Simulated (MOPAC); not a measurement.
# PM6-D3 run of InH2SeCl (SMILES [Cl][InH][SeH])

What is the vertical ionisation energy of InH2SeCl at PM6-D3? 

Program for the calculation: MOPAC 23.2.5.

## 1. Starting point

InH2SeCl has 5 atoms, charge 0, and is taken as a singlet. As SMILES, `[Cl][InH][SeH]`. The shape was relaxed beforehand at PM6-D3. This is one conformer, not always the lowest.

Bond lengths: Cl1–In2 2.362 Å, In2–Se3 2.574 Å, In2–H4 1.840 Å, Se3–H5 1.465 Å. Angles: Cl1–In2–Se3 110.4°, Cl1–In2–H4 118.7°, Se3–In2–H4 130.8°, In2–Se3–H5 90.1°.

## 2. The harmonic vibrations at PM6-D3

mol.mop reads:

```
FORCE THERMO(200,600,200) PM6-D3 AUX(PRECISION=6) THREADS=1
ClH2InSe charge 0

Cl -2.630805 1 -0.078348 1 0.784474 1
In -0.544779 1 -0.199236 1 -0.317730 1
Se 1.340063 1 0.617251 1 1.232817 1
H -0.494099 1 -0.820627 1 -2.048616 1
H 2.322243 1 0.358688 1 0.177244 1
```

Started as:

```console
$ mopac mol.mop
```

mol.out, cut to the lines that bear on the results:

```text
MOPAC v23.2.5
PM6-D3 CALCULATION RESULTS
[...]
           Empirical Formula: H2 Cl In Se  =     5 atoms
      MOLECULAR POINT GROUP   :   Cs
[...]
 DIPOLE           X         Y         Z       TOTAL
 POINT-CHG.     5.055    -2.132     0.002     5.486
 HYBRID        -0.794     0.285     0.002     0.844
 SUM            4.261    -1.847     0.004     4.644
          GRADIENT NORM =   0.03507
[...]
          ZERO POINT ENERGY      10.619 KCAL/MOL
[...]
 FREQUENCY            74.95         In2 -- Se3         +54.3% (241.8%)      0.2%
[...]
 FREQUENCY           148.36         Se3 -- H 5         +97.0% ( 99.6%)      0.0%
[...]
 FREQUENCY           439.05         In2 -- H 4         +87.5% ( 92.1%)      1.0%
[...]
 FREQUENCY           676.15         Se3 -- H 5         +99.2% ( 99.1%)      0.4%
[...]
 FREQUENCY          2499.97         Se3 -- H 5        +100.0% (100.0%)    100.0%
[...]
 FREQUENCY          2540.66         In2 -- H 4        +100.0% (100.0%)    100.0%
[...]
   TEMP. (K)   PARTITION FUNCTION   H.O.F.    ENTHALPY  HEAT CAPACITY ENTROPY
                                   KCAL/MOL   CAL/MOLE    CAL/K/MOL  CAL/K/MOL
 298.00  VIB.     0.1459D+02                  1834.8329    10.8443    11.4838
         ROT.     0.4063D+06                   888.2803     2.9808    28.6454
         INT.     0.5929D+07                  2723.1132    13.8252    40.1292
         TRA.     0.3400D+28                  1480.4672     4.9680    42.2147
         TOT.                       -1.166    4203.5804    18.7932    82.3438
 200.00  VIB.     0.5104D+01                   867.4047     8.6510     7.5762
         ROT.     0.2234D+06                   596.1613     2.9808    27.4567
[...]
           FORCE CONSTANT IN CARTESIAN COORDINATES (Millidynes/A)
    ATOM   CHEMICAL       X               Y               Z
   NUMBER   SYMBOL  FORCE CONSTANT  FORCE CONSTANT  FORCE CONSTANT
      1      Cl        2.890778        0.081546        0.029191
      2      In        4.154236        4.931544        0.350748
      3      Se        3.539278        2.678774        0.045507
      4       H        0.967538        2.944040        0.069741
      5       H        3.257490        0.671567        0.013098
[...]
 * JOB ENDED NORMALLY *
[...]
```

It took 0.12 s on 1 thread of Arm Neoverse N1, shared host.

## 3. The doublet cation: the energy at PM6-D3

run.mop reads:

```
UHF DOUBLET 1SCF DISP CHARGE=1 PM6-D3 THREADS=1 AUX(PRECISION=6)


Cl    -2.630805 1    -0.078348 1     0.784474 1
In    -0.544779 1    -0.199236 1    -0.317730 1
Se     1.340063 1     0.617251 1     1.232817 1
H     -0.494099 1    -0.820627 1    -2.048616 1
H      2.322243 1     0.358688 1     0.177244 1
```

Started as:

```console
$ mopac run.mop
```

run.out, cut to the lines that bear on the results:

```text
MOPAC v23.2.5
PM6-D3 CALCULATION RESULTS
[...]
           Empirical Formula: H2 Cl In Se  =     5 atoms
      MOLECULAR POINT GROUP   :   Cs
[...]
     SCF FIELD WAS ACHIEVED
[...]
                              SUM =        201.90296 KCAL/MOL = FINAL HEAT OF FORMATION
          TOTAL ENERGY            =       -469.14530 EV
          ELECTRONIC ENERGY       =       -942.83224 EV
          CORE-CORE REPULSION     =        473.68694 EV
          COSMO AREA              =        127.93 SQUARE ANGSTROMS
          COSMO VOLUME            =        115.63 CUBIC ANGSTROMS
          IONIZATION POTENTIAL    =         14.649840 EV
          ALPHA SOMO LUMO (EV)    =        -14.699 -6.158
          BETA  SOMO LUMO (EV)    =        -14.650 -8.459
          NO. OF ALPHA ELECTRONS  =          9
          NO. OF BETA  ELECTRONS  =          8
          MOLECULAR WEIGHT        =        231.2488         POINT GROUP:  Cs
[...]
                             CARTESIAN COORDINATES
   1   Cl       -2.630805000    -0.078348000     0.784474000
   2   In       -0.544779000    -0.199236000    -0.317730000
   3   Se        1.340063000     0.617251000     1.232817000
   4    H       -0.494099000    -0.820627000    -2.048616000
   5    H        2.322243000     0.358688000     0.177244000
           Empirical Formula: H2 Cl In Se  =     5 atoms
      MOLECULAR POINT GROUP   :   Cs
[...]
              NET ATOMIC CHARGES AND DIPOLE CONTRIBUTIONS
  ATOM NO.   TYPE          CHARGE      No. of ELECS.   s-Pop       p-Pop       d-Pop
    1         Cl          -0.253299        7.2533     1.99798     5.25420     0.00112
    2         In           0.404118        2.5959     1.12819     1.46769
    3         Se           0.555083        5.4449     1.99064     3.45427
    4          H           0.183743        0.8163     0.81626
    5          H           0.110355        0.8896     0.88964
 DIPOLE           X         Y         Z       TOTAL
 POINT-CHG.     7.511     0.350    -1.801     7.732
 HYBRID        -0.200     0.293     0.888     0.957
 SUM            7.312     0.643    -0.913     7.397
[...]
                    (S**2)  =    0.776844
[...]
 * JOB ENDED NORMALLY *
[...]
```

It took 0.04 s on 1 thread of Arm Neoverse N1, shared host.

## 4. Summary of results

Level: PM6-D3.

| quantity | value |
| --- | --- |
| run 2, PM6-D3: heat of formation | -1.2 kcal/mol |
| run 2, PM6-D3: lowest harmonic wavenumber | 75 cm⁻¹ |
| run 2, PM6-D3: highest harmonic wavenumber | 2541 cm⁻¹ |
| run 2, PM6-D3: zero-point energy | 44.4 kJ/mol |
| doublet cation: total energy | -17.24077 Eh |
| doublet cation: HOMO energy (over α and β) | -14.65 eV |
| doublet cation: LUMO energy (over α and β) | -8.46 eV |
| doublet cation: dispersion energy | -2.81 kJ/mol |
| doublet cation: heat of formation | 201.9 kcal/mol |
| doublet cation: ⟨S²⟩ | 0.777 |
| vertical ionisation energy (to the doublet cation) | 8.806 eV |

Removing an electron at fixed nuclei costs 8.81 eV (850 kJ/mol). All 9 modes (run 2, PM6-D3) are real, so the shape is a minimum at this level.
